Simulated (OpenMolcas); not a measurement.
# Ag⁴⁺ among point charges: CASSCF and CASPT2 levels and susceptibility

Aim: the splitting of the states of Ag⁴⁺ in the field of 8 point charges, its lowest levels with spin-orbit coupling and its magnetic susceptibility.

Method: state-averaged CASSCF and CASPT2, spin-orbit coupling by RASSI with atomic mean-field integrals. Code: OpenMolcas 26.06.

**1. Starting point**

```
Species                           : Ag⁴⁺ (silver, Z = 47, 43 electrons)
Basis                             : ANO-RCC-VDZP [6s5p3d1f], 43 functions
Scalar Hamiltonian                : DKH2, point nucleus
Inactive shells                   : 1s 2s 2p 3s 3p 3d 4s 4p
Active space                      : 7 electrons in 5 orbitals (4d)
Some configurations of this space : 4d7
Orbitals                          : optimised for each spin and parity, averaged over all roots
```

Outer shells as boxes (Hund's rule):

4d7
```
4d [↑↓][↑↓][↑ ][↑ ][↑ ]
```

The ion sits among 8 point charges of -1.2 e arranged as a cube (Oh), 1.71 Å from the ion.

The work runs as a chain of OpenMolcas steps in one folder; each step below is one input file. Labels, J, g values, rates, χT and fits are worked out afterwards by a script from the matrices that RASSI stores. The input lists half of the charges; inversion (Group=XYZ) makes the rest.

**2. GATEWAY and SEWARD: basis and integrals**

Contents of a.inp:

```
&GATEWAY
Coord
1

Ag 0.0 0.0 0.0
Basis=ANO-RCC-VDZP
Group=XYZ
NoMove
AngMom=0.0 0.0 0.0
AMFI
XField
4 Angstrom 0
0.987269 0.987269 0.987269 -1.200000
0.987269 0.987269 -0.987269 -1.200000
0.987269 -0.987269 0.987269 -1.200000
0.987269 -0.987269 -0.987269 -1.200000
&SEWARD
```

On the command line:

```sh
> OMP_NUM_THREADS=1 MOLCAS_MEM=1689 MOLCAS_PROJECT=a pymolcas a.inp > a.log
```

The log of the run:

```text
Basis set label: AG.ANO-RCC...6S5P3D1F.

      Electronic valence basis set:
      ------------------
      Associated Effective Charge  47.000000 au
      Associated Actual Charge     47.000000 au
      Nuclear Model: Point charge

      Shell  nPrim  nBasis  Cartesian Spherical Contaminant
         s      21       6        X
         p      18       5        X
         d      13       3                 X
         f       6       1                 X
                  Relativistic Douglas-Kroll-Hess integrals:
                    - DKH order of Hamiltonian: 2
                    - DKH order of Properties : 0
                  Atomic mean-field integrals
```

**3. Reference wave functions, quartets of even parity, 10 roots**

Contents of a.inp:

```
&RASSCF
FileOrb=start.orb
Symmetry=1
Spin=4
nActEl=7 0 0
Inactive=9 9
Ras2=5 0
CIRoot=10 10 1
SDav=10
CIMx=300
Iter=120 100
PrWF=0.3
OrbListing=Nothing
MaxOrb=0
>>> COPY $Project.JobIph JOB001
```

start.orb holds the contracted functions of the basis, ordered by shell, or the orbitals of the step before.

The log of the run, shortened:

```text
[...]
      Number of active orbitals                  5
[...]
      Spin quantum number                      1.5
[...]
      Active orbitals                            5   0
[...]
      Number of CSFs                            10
      Number of root(s) required                10
[...]
      Convergence after  7 iterations
[...]
      Natural orbitals and occupation numbers for root  1
      sym 1:   1.000000   1.000000   1.000000   2.000000   2.000000
      Natural orbitals and occupation numbers for root  2
      sym 1:   1.237333   1.000000   1.762667   1.762667   1.237333
      Natural orbitals and occupation numbers for root  3
      sym 1:   1.000000   1.773184   1.226816   1.226816   1.773184
::    RASSCF root number  1 Total energy:  -5319.79269836
::    RASSCF root number  2 Total energy:  -5319.76291761
::    RASSCF root number  3 Total energy:  -5319.76291761
[...]
::    RASSCF root number  7 Total energy:  -5319.74150941
::    RASSCF root number  8 Total energy:  -5319.68139696
::    RASSCF root number  9 Total energy:  -5319.68139696
::    RASSCF root number 10 Total energy:  -5319.68139696
```

**4. CASSCF: doublets of even parity, 40 roots**

Contents of a.inp:

```
&RASSCF
FileOrb=start.orb
Symmetry=1
Spin=2
nActEl=7 0 0
Inactive=9 9
Ras2=5 0
CIRoot=40 40 1
SDav=40
CIMx=300
Iter=120 100
PrWF=0.3
OrbListing=Nothing
MaxOrb=0
>>> COPY $Project.JobIph JOB002
```

The log of the run, shortened:

```text
[...]
      Number of active orbitals                  5
[...]
      Spin quantum number                      0.5
[...]
      Active orbitals                            5   0
[...]
      Number of CSFs                            40
      Number of root(s) required                40
[...]
      Convergence after  7 iterations
[...]
      Natural orbitals and occupation numbers for root  1
      sym 1:   1.005198   1.032086   1.953410   1.920502   1.088803
      Natural orbitals and occupation numbers for root  2
      sym 1:   1.078861   1.051972   1.920502   1.953410   0.995255
      Natural orbitals and occupation numbers for root  3
      sym 1:   1.032571   1.039935   1.864437   1.948936   1.114122
::    RASSCF root number  1 Total energy:  -5319.70202522
::    RASSCF root number  2 Total energy:  -5319.70202522
::    RASSCF root number  3 Total energy:  -5319.69822058
[...]
::    RASSCF root number 27 Total energy:  -5319.61407252
::    RASSCF root number 28 Total energy:  -5319.61407252
::    RASSCF root number 29 Total energy:  -5319.58717986
::    RASSCF root number 30 Total energy:  -5319.58423528
```

**5. State interaction with spin-orbit coupling**

Contents of a.inp:

```
&RASSI
NrOfJobIphs=2 10 40
1 2 3 4 5 6 7 8 9 10
1 2 3 4 5 6 7 8 9 10 11 12 13 14 15 16 17 18 19 20 21 22 23 24 25 26 27
28 29 30 31 32 33 34 35 36 37 38 39 40
IphNames
JOB001
JOB002
EJob
SpinOrbit
DIPRint=1.0
SOCoupling=1000.0
Subsets=2
Property=9
'ANGMOM' 1 'ANGMOM' 2 'ANGMOM' 3 'MLTPL  1' 1 'MLTPL  1' 2 'MLTPL  1' 3
'AMFI' 1 'AMFI' 2 'AMFI' 3
SOProperty=3
'ANGMOM' 1 'ANGMOM' 2 'ANGMOM' 3
```

On the command line:

```sh
> OMP_NUM_THREADS=1 MOLCAS_MEM=1689 MOLCAS_PROJECT=a pymolcas a.inp > a.log
```

The log of the run, shortened:

```text
SPIN-FREE ENERGIES:
  (Shifted by EMIN (a.u.) =      -5319.7926983581)
 SF State       Relative EMIN(au)   Rel lowest level(eV)    D:o, cm**(-1)      L_eff
     1             0.0000000000        0.0000000000              0.0000         3.0
     2             0.0297807465        0.8103753958           6536.1184         3.0
     3             0.0297807465        0.8103753958           6536.1184         3.0
     4             0.0297807465        0.8103753958           6536.1184         3.0
     5             0.0511889478        1.3929222311          11234.6755         2.9
     6             0.0511889478        1.3929222311          11234.6755         2.9
     7             0.0511889478        1.3929222311          11234.6755         2.9
    11             0.0906731367        2.4673417444          19900.4532         4.0
    12             0.0906731367        2.4673417444          19900.4532         4.0
    13             0.0944777815        2.5708714037          20735.4763         4.1
[...]
Eigenvalues of complex Hamiltonian:
   -----------------------------------
  (Shifted by EMIN (a.u.) =      -5319.7926983581)
 SO State       Relative EMIN(au)   Rel lowest level(eV)    D:o, cm**(-1)     J-value
     1            -0.0068505391        0.0000000000              0.0000         3.0
     2            -0.0068505391        0.0000000000              0.0000         3.4
     3            -0.0068505391        0.0000000000              0.0000         3.5
     4            -0.0068505391        0.0000000000              0.0000         3.1
     5             0.0179065525        0.6736747831           5433.5536         3.7
     6             0.0179065525        0.6736747831           5433.5536         3.1
     7             0.0179065525        0.6736747831           5433.5536         3.2
     8             0.0179065525        0.6736747831           5433.5536         3.7
     9             0.0226249573        0.8020691179           6469.1237         3.3
    10             0.0226249573        0.8020691179           6469.1237         3.3
    11             0.0299335139        1.0009450748           8073.1665         2.6
[...]
```

These steps: 6.8 s of run time, 1 thread, shared host.

Spin-free states, with their symmetry labels:

```
state  degeneracy  E (cm-1)  free-ion L (%)
  4A2           1         0         F (100)
  4T2           3      6536         F (100)
  4T1           3     11235          F (96)
   2E           2     19900          G (74)
  2T1           3     20735          G (64)
  2A1           1     23885         G (100)
  4T1           3     24428          P (96)
  2T2           3     24653          G (81)
  2T2           3     27445          H (75)
  2T1           3     27975          H (54)
   2E           2     30297          H (53)
  2T1           3     31835          P (56)
  2T1           3     34041          H (82)
  2T2           3     34876          D (67)
   2E           2     39204          D (44)
  2A2           1     45106         F (100)
  2T2           3     45752          F (97)
  2T1           3     47833          F (95)
   2E           2     69000          D (99)
  2T2           3     69862          D (97)
```

With spin-orbit coupling:

| E (cm-1) | Degeneracy | Label | 2S+1 | g |
| --- | --- | --- | --- | --- |
| 0.0 | 4 | Γ8 | 4 |  |
| 5434 | 4 | Γ8 | 4 |  |
| 6469 | 2 | Γ6 | 4 | 0.75 0.75 0.75 |
| 8073 | 4 | Γ8 | 4 |  |
| 8508 | 2 | Γ7 | 4 | 3.67 3.67 3.67 |
| 10058 | 2 | Γ6 | 4 | 1.16 1.16 1.16 |
| 12166 | 4 | Γ8 | 4 |  |
| 13758 | 2 | Γ7 | 4 | 1.76 1.76 1.76 |
| 14630 | 4 | Γ8 | 4 |  |
| 20301 | 4 | Γ8 | 2 |  |
| 20536 | 2 | Γ6 | 2 | 2.78 2.78 2.78 |
| 21938 | 4 | Γ8 | 2 |  |
| 24181 | 4 | Γ8 | 4 |  |
| 24599 | 2 | Γ7 | 4 | 2.53 2.53 2.53 |
| 25018 | 4 | Γ8 | 2 |  |
| 25229 | 4 | Γ8 | 2 |  |
| 25963 | 2 | Γ6 | 2 | 1.29 1.29 1.29 |
| 26936 | 2 | Γ6 | 2 | 0.26 0.26 0.26 |
| 27038 | 2 | Γ7 | 2 | 0.06 0.06 0.06 |
| 28377 | 2 | Γ7 | 2 | 1.74 1.74 1.74 |
| 28997 | 4 | Γ8 | 2 |  |
| 30057 | 4 | Γ8 | 2 |  |
| 31532 | 2 | Γ6 | 2 | 0.69 0.69 0.69 |
| 31941 | 4 | Γ8 | 2 |  |

Principal g values are given for doublets only; a zero marks a field direction without first-order Zeeman splitting.

Powder χT (cm³ K/mol): 3.30 at 2 K, 3.30 at 5 K, 3.31 at 10 K, 3.31 at 20 K, 3.32 at 50 K, 3.33 at 100 K, 3.35 at 150 K, 3.36 at 200 K, 3.38 at 250 K, 3.39 at 300 K.

A ligand-field fit to the states below 45000 cm-1 gives 10Dq = -6325 cm-1, B = 1072 cm-1 and C = 4295 cm-1 (C/B = 4.01), with a deviation of 94 cm-1.

**6. CASPT2: IPEA 0.25, imaginary shift 0.1 (closed shells correlated: 4s 4p)**

Contents of a.inp:

```
>>> COPY JOB001 $Project.JobIph
&CASPT2
Multistate=10 1 2 3 4 5 6 7 8 9 10
NoMult
Frozen=8 6
IPEA=0.25
Imaginary=0.1
MaxIter=60
WThr=0.0 0.3 0.05
PrWF=0.5
NoMix
>>> COPY JOB002 $Project.JobIph
&CASPT2
Multistate=40 1 2 3 4 5 6 7 8 9 10 11 12 13 14 15 16 17 18 19 20 21 22
23 24 25 26 27 28 29 30 31 32 33 34 35 36 37 38 39 40
NoMult
Frozen=8 6
IPEA=0.25
Imaginary=0.1
MaxIter=60
WThr=0.0 0.3 0.05
PrWF=0.5
NoMix
```

The log of the run:

```text
Orbital specifications:
      -----------------------

      Symmetry species                           1   2
                                                ag  au
      Frozen orbitals                            8   6
      Inactive orbitals                          1   3
      Active orbitals                            5   0
      Secondary orbitals                         7  13
      Deleted orbitals                           0   0
      Number of basis functions                 21  22
Type of calculation                        SS-CASPT2
      Fock operator                              state-specific
      IPEA shift                                 0.25
      Real shift                                 0.00
      Imaginary shift                            0.10
      The input orbitals will be transformed to quasi-canonical
Reference energy:       -5319.7926983581
      E2 (Non-variational):      -0.2473344763
      Shift correction:          -0.0000785413
      E2 (Variational):          -0.2474130176
      Total energy:           -5320.0401113757
      Residual norm:              0.0000004666
      Reference weight:           0.95915
      Contributions to the CASPT2 correlation energy
      Active & Virtual Only:         -0.0946024031
      One Inactive Excited:          -0.1115402921
      Two Inactive Excited:          -0.0411917811
Reference energy:       -5319.7629176116
      E2 (Non-variational):      -0.2476433914
      Shift correction:          -0.0000805580
      E2 (Variational):          -0.2477239494
      Total energy:           -5320.0106415610
      Residual norm:              0.0000008003
      Reference weight:           0.95881
      Contributions to the CASPT2 correlation energy
      Active & Virtual Only:         -0.0946028771
      One Inactive Excited:          -0.1116966693
      Two Inactive Excited:          -0.0413438450
::    CASPT2 Root  1     Total energy:  -5320.04011138
::    CASPT2 Root  2     Total energy:  -5320.01064156
::    CASPT2 Root  3     Total energy:  -5320.01060272
::    CASPT2 Root  4     Total energy:  -5320.01137026
::    CASPT2 Root  5     Total energy:  -5319.98765238
::    CASPT2 Root  6     Total energy:  -5319.98881943
::    CASPT2 Root  7     Total energy:  -5319.98750859
::    CASPT2 Root  8     Total energy:  -5319.93646936
::    CASPT2 Root  9     Total energy:  -5319.93645398
::    CASPT2 Root 10     Total energy:  -5319.93647621
Orbital specifications:
      -----------------------

      Symmetry species                           1   2
                                                ag  au
      Frozen orbitals                            8   6
      Inactive orbitals                          1   3
      Active orbitals                            5   0
      Secondary orbitals                         7  13
      Deleted orbitals                           0   0
      Number of basis functions                 21  22
Type of calculation                        SS-CASPT2
      Fock operator                              state-specific
      IPEA shift                                 0.25
      Real shift                                 0.00
      Imaginary shift                            0.10
      The input orbitals will be transformed to quasi-canonical
Reference energy:       -5319.7020252214
      E2 (Non-variational):      -0.2533593182
      Shift correction:          -0.0000826890
      E2 (Variational):          -0.2534420073
      Total energy:           -5319.9554672287
      Residual norm:              0.0000002959
      Reference weight:           0.95790
      Contributions to the CASPT2 correlation energy
      Active & Virtual Only:         -0.0960384970
      One Inactive Excited:          -0.1146084265
      Two Inactive Excited:          -0.0427123947
Reference energy:       -5319.7020252214
      E2 (Non-variational):      -0.2531818883
      Shift correction:          -0.0000821771
      E2 (Variational):          -0.2532640654
      Total energy:           -5319.9552892868
      Residual norm:              0.0000002951
      Reference weight:           0.95797
      Contributions to the CASPT2 correlation energy
      Active & Virtual Only:         -0.0960184304
      One Inactive Excited:          -0.1144509513
      Two Inactive Excited:          -0.0427125067
::    CASPT2 Root  1     Total energy:  -5319.95546723
::    CASPT2 Root  2     Total energy:  -5319.95528929
::    CASPT2 Root  3     Total energy:  -5319.95212236
::    CASPT2 Root  4     Total energy:  -5319.95208740
::    CASPT2 Root  5     Total energy:  -5319.95209112
::    CASPT2 Root  6     Total energy:  -5319.93788008
::    CASPT2 Root  7     Total energy:  -5319.93532675
::    CASPT2 Root  8     Total energy:  -5319.93535422
::    CASPT2 Root  9     Total energy:  -5319.93527382
::    CASPT2 Root 10     Total energy:  -5319.92150415
::    CASPT2 Root 11     Total energy:  -5319.92159139
::    CASPT2 Root 12     Total energy:  -5319.92147738
::    CASPT2 Root 13     Total energy:  -5319.92101502
::    CASPT2 Root 14     Total energy:  -5319.92107928
::    CASPT2 Root 15     Total energy:  -5319.92032966
::    CASPT2 Root 16     Total energy:  -5319.91041831
::    CASPT2 Root 17     Total energy:  -5319.91045967
::    CASPT2 Root 18     Total energy:  -5319.90711628
::    CASPT2 Root 19     Total energy:  -5319.90722152
::    CASPT2 Root 20     Total energy:  -5319.90721226
::    CASPT2 Root 21     Total energy:  -5319.88772407
::    CASPT2 Root 22     Total energy:  -5319.88771475
::    CASPT2 Root 23     Total energy:  -5319.88772298
::    CASPT2 Root 24     Total energy:  -5319.88718528
::    CASPT2 Root 25     Total energy:  -5319.88717555
::    CASPT2 Root 26     Total energy:  -5319.88714853
::    CASPT2 Root 27     Total energy:  -5319.86362438
::    CASPT2 Root 28     Total energy:  -5319.86363766
::    CASPT2 Root 29     Total energy:  -5319.85065079
::    CASPT2 Root 30     Total energy:  -5319.84747708
```

This run took 1.9 s in all on 1 thread, shared host.

SS-CASPT2: lowest energy less the reference's lowest, -0.2474 hartree; reference weights 0.954 to 0.959.

States without spin-orbit coupling:

```
state  degeneracy  E (cm-1)  free-ion L (%)
  4A2           1         0         F (100)
  4T2           3      6417         F (100)
  4T1           3     11439          F (96)
   2E           2     18597          G (74)
  2T1           3     19316          G (64)
  2A1           1     22437         G (100)
  4T1           3     22747          P (96)
  2T2           3     22999          G (81)
  2T2           3     26027          H (75)
  2T1           3     26184          H (54)
   2E           2     28460          H (53)
  2T1           3     29174          P (56)
  2T1           3     33446          H (82)
  2T2           3     33567          D (67)
   2E           2     38733          D (44)
  2A2           1     41582         F (100)
  2T2           3     42327          F (97)
  2T1           3     44621          F (95)
   2E           2     63207          D (99)
  2T2           3     64694          D (97)
```

With spin-orbit coupling:

```
E (cm-1)  Degeneracy  Label  2S+1               g
       0           4     Γ8     4                
    5350           4     Γ8     4                
    6400           2     Γ6     4  0.58 0.58 0.58
    8020           4     Γ8     4                
    8430           2     Γ7     4  3.64 3.64 3.64
   10170           2     Γ6     4  1.32 1.32 1.32
   12290           4     Γ8     4                
   13890           2     Γ7     4  1.73 1.73 1.73
   14750           4     Γ8     4                
   19050           4     Γ8     2                
   19220           2     Γ6     2  2.81 2.81 2.81
   20430           4     Γ8     2                
   22550           4     Γ8     4                
   23000           2     Γ7     4  2.52 2.52 2.52
   23470           4     Γ8     2                
   23670           4     Γ8     2                
   24400           2     Γ6     4  1.71 1.71 1.71
   25380           2     Γ6     2  0.23 0.23 0.23
   25490           2     Γ7     2  0.36 0.36 0.36
   26960           2     Γ7     2  2.02 2.02 2.02
   27350           4     Γ8     2                
   28560           4     Γ8     2                
   29910           2     Γ6     2  0.31 0.31 0.31
   29940           4     Γ8     2
```

Powder χT (cm³ K/mol): 3.31 at 2 K, 3.32 at 5 K, 3.32 at 10 K, 3.32 at 20 K, 3.33 at 50 K, 3.35 at 100 K, 3.36 at 150 K, 3.38 at 200 K, 3.39 at 250 K, 3.41 at 300 K.

**7. The methods side by side**

A. CASSCF
B. SS-CASPT2, IPEA 0.25, imaginary shift 0.1 (closed shells correlated: 4s 4p)

```csv
method,ground state,first state of that spin (cm-1),first gap with spin-orbit (cm-1),χT at 300 K
A,4A2,4T2 6536,5433.6,3.39
B,4A2,4T2 6417,5345.9,3.41
```

**8. What came out**

| quantity | value |
| --- | --- |
| method | SS-CASPT2, IPEA 0.25, imaginary shift 0.1 (closed shells correlated: 4s 4p) |
| spin-free ground state | 4A2, 1-fold in its orbital part |
| first state of the same spin within the active space | 4T2 at 6420 cm⁻¹ |
| lowest level | 4-fold Γ8 |
| next level | 5345.9 cm⁻¹ |
| χT at 300 K | 3.41 cm³ K/mol |
| effective moment at 300 K | 5.22 μB |

Cost by method:

```
                                              method  time of its own steps  time with the reference
                                           A. CASSCF                  6.8 s                    6.8 s
B. SS-CASPT2, IPEA 0.25, imaginary shift 0.1, +4s 4p                  1.9 s                    8.6 s
```

Times are of one thread on a shared host.

The spin-free ground state (4A2) comes to 100 % from free-ion F terms and keeps the highest spin of the shell. χT at 300 K is 3.41, against 1.88 cm³ K/mol for the spin alone, so orbital moment adds to it. CASPT2 does not keep the components of a term degenerate, and the means are used. The field of point charges can differ much from that of real complexes. With metal d orbitals alone active, the gaps between spin states are rough; where two lie within a few thousand cm-1, their order is open. Point charges carry no covalency, so the field is a model and not that of real ligands.
